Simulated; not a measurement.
**GeAsH5 (singlet): inputs that go wrong at a displaced geometry (v1)**

2 inputs are run for GeAsH5 (singlet) as typed; the log has to tell whether the result can be used and what must change.

The runs use an electronic-structure code, Gaussian basis; the settings change from run to run.

8 further runs of the same task are left out: 2 that didn't finish, 6 set aside as unsound or not needed. Runs told in other sessions of the task aren't counted.

### Step 1. What is computed

The geometry is a PBE0/def2-TZVP stationary point (not a proven minimum) with its atoms shifted at random (size 0.040 Å). No spin-orbit coupling is included. The filled d shell of Ge, As may be among the frozen orbitals whatever the setting's name suggests.

7 atoms, charge 0, spin multiplicity 1.

Atoms are counted from 1 here; the program's logs count them from 0.

Bond lengths: Ge1–As2 2.438 Å, Ge1–H3 1.510 Å, Ge1–H4 1.488 Å, Ge1–H5 1.604 Å, As2–H6 1.548 Å, As2–H7 1.562 Å. Angles: As2–Ge1–H3 106.1°, As2–Ge1–H4 108.4°, As2–Ge1–H5 109.2°, H3–Ge1–H4 109.0°, H3–Ge1–H5 113.9°, H4–Ge1–H5 110.0°, Ge1–As2–H6 93.6°, Ge1–As2–H7 92.8°, H6–As2–H7 92.9°.

### Step 2. Attempt 1

The input, in.yaml:

```yaml
crystal:
  periodic: [false, false, false]
  atoms:
    - {symbol: Ge, position_ang: [-0.017601, 0.007604, 1.220853]}
    - {symbol: As, position_ang: [0.045954, -0.008585, -1.216172]}
    - {symbol: H, position_ang: [0.775426, -1.196345, 1.669183]}
    - {symbol: H, position_ang: [0.661395, 1.241708, 1.699157]}
    - {symbol: H, position_ang: [-1.546042, -0.002287, 1.708161]}
    - {symbol: H, position_ang: [-1.042597, -1.103133, -1.334080]}
    - {symbol: H, position_ang: [-0.995569, 1.150173, -1.326873]}
basis:
  gaussian: {orbitals: "6-31G*"}
magnetization: {spin_polarized: true, initial_magnetization: 0}
correlation: {method: mp2, electrons: outside_noble_gas}
scf: {lower_state_search: off}
nroots: 3
output: {forces: true}
```

Started as:

```bash
dft run in.yaml --threads 1 --pin off --events-out ev --progress --plain --max-ram 2393MiB
```

The program printed:

```text
Error: YAML parse error: error: line 16 column 1: unknown field `nroots`, expected one of crystal, accuracy, basis, kpoints, hamiltonian, magnetization, projection, total_charge, correlation, batch, efield, external_charges, scf, relax, neb, saddle, md, ramp, phonons, dielectric, real_time, elastic, magnetic_configurations, gw, evaluate, workflow, output, checkpoint, execution
  --> <input>:16:1
   |
14 | correlation: {method: mp2, electrons: outside_noble_gas}
15 | scf: {lower_state_search: off}
16 | nroots: 3
   | ^ unknown field `nroots`, expected one of crystal, accuracy, basis, kpoints, hamiltonian, magnetization, projection, total_charge, correlation, batch, efield, external_charges, scf, relax, neb, saddle, md, ramp, phonons, dielectric, real_time, elastic, magnetic_configurations, gw, evaluate, workflow, output, checkpoint, execution
17 | output: {forces: true}
   |
```

Wall time 0.03 s (1 thread of Arm Neoverse V1, shared host).

Diagnosis: The run was refused. The input holds a key that the program doesn't read here. To mend it, remove it or spell it as the reference does.

### Step 3. Attempt 2

The input, in.yaml:

```yaml
crystal:
  periodic: [false, false, false]
  atoms:
    - {symbol: Ge, position_ang: [-0.017601, 0.007604, 1.220853]}
    - {symbol: As, position_ang: [0.045954, -0.008585, -1.216172]}
    - {symbol: H, position_ang: [0.775426, -1.196345, 1.669183]}
    - {symbol: H, position_ang: [0.661395, 1.241708, 1.699157]}
    - {symbol: H, position_ang: [-1.546042, -0.002287, 1.708161]}
    - {symbol: H, position_ang: [-1.042597, -1.103133, -1.334080]}
    - {symbol: H, position_ang: [-0.995569, 1.150173, -1.326873]}
basis:
  gaussian: {orbitals: "6-31G*"}
magnetization: {spin_polarized: false}
correlation: {method: sc_nevpt2, electrons: valence}
accuracy: high
scf: {lower_state_search: off}
output: {forces: true}
```

Launched as before.

The program printed:

```text
Error: this correlation method needs an active space: name one as the reference
```

Wall time 0.03 s (1 thread of Arm Neoverse V1, shared host).

Diagnosis: The run was refused. This method needs an active space and has none. Fix: add an active_space block.

### Step 4. How the runs ended

| attempt | level | ended | cause | time |
| --- | --- | --- | --- | --- |
| 1 | MP2 on UHF/6-31G* | refused | the input holds a key that the program doesn't read here | 0.03 s |
| 2 | 'sc_nevpt2'/6-31G* | refused | this method needs an active space and has none | 0.03 s |

2 refused.
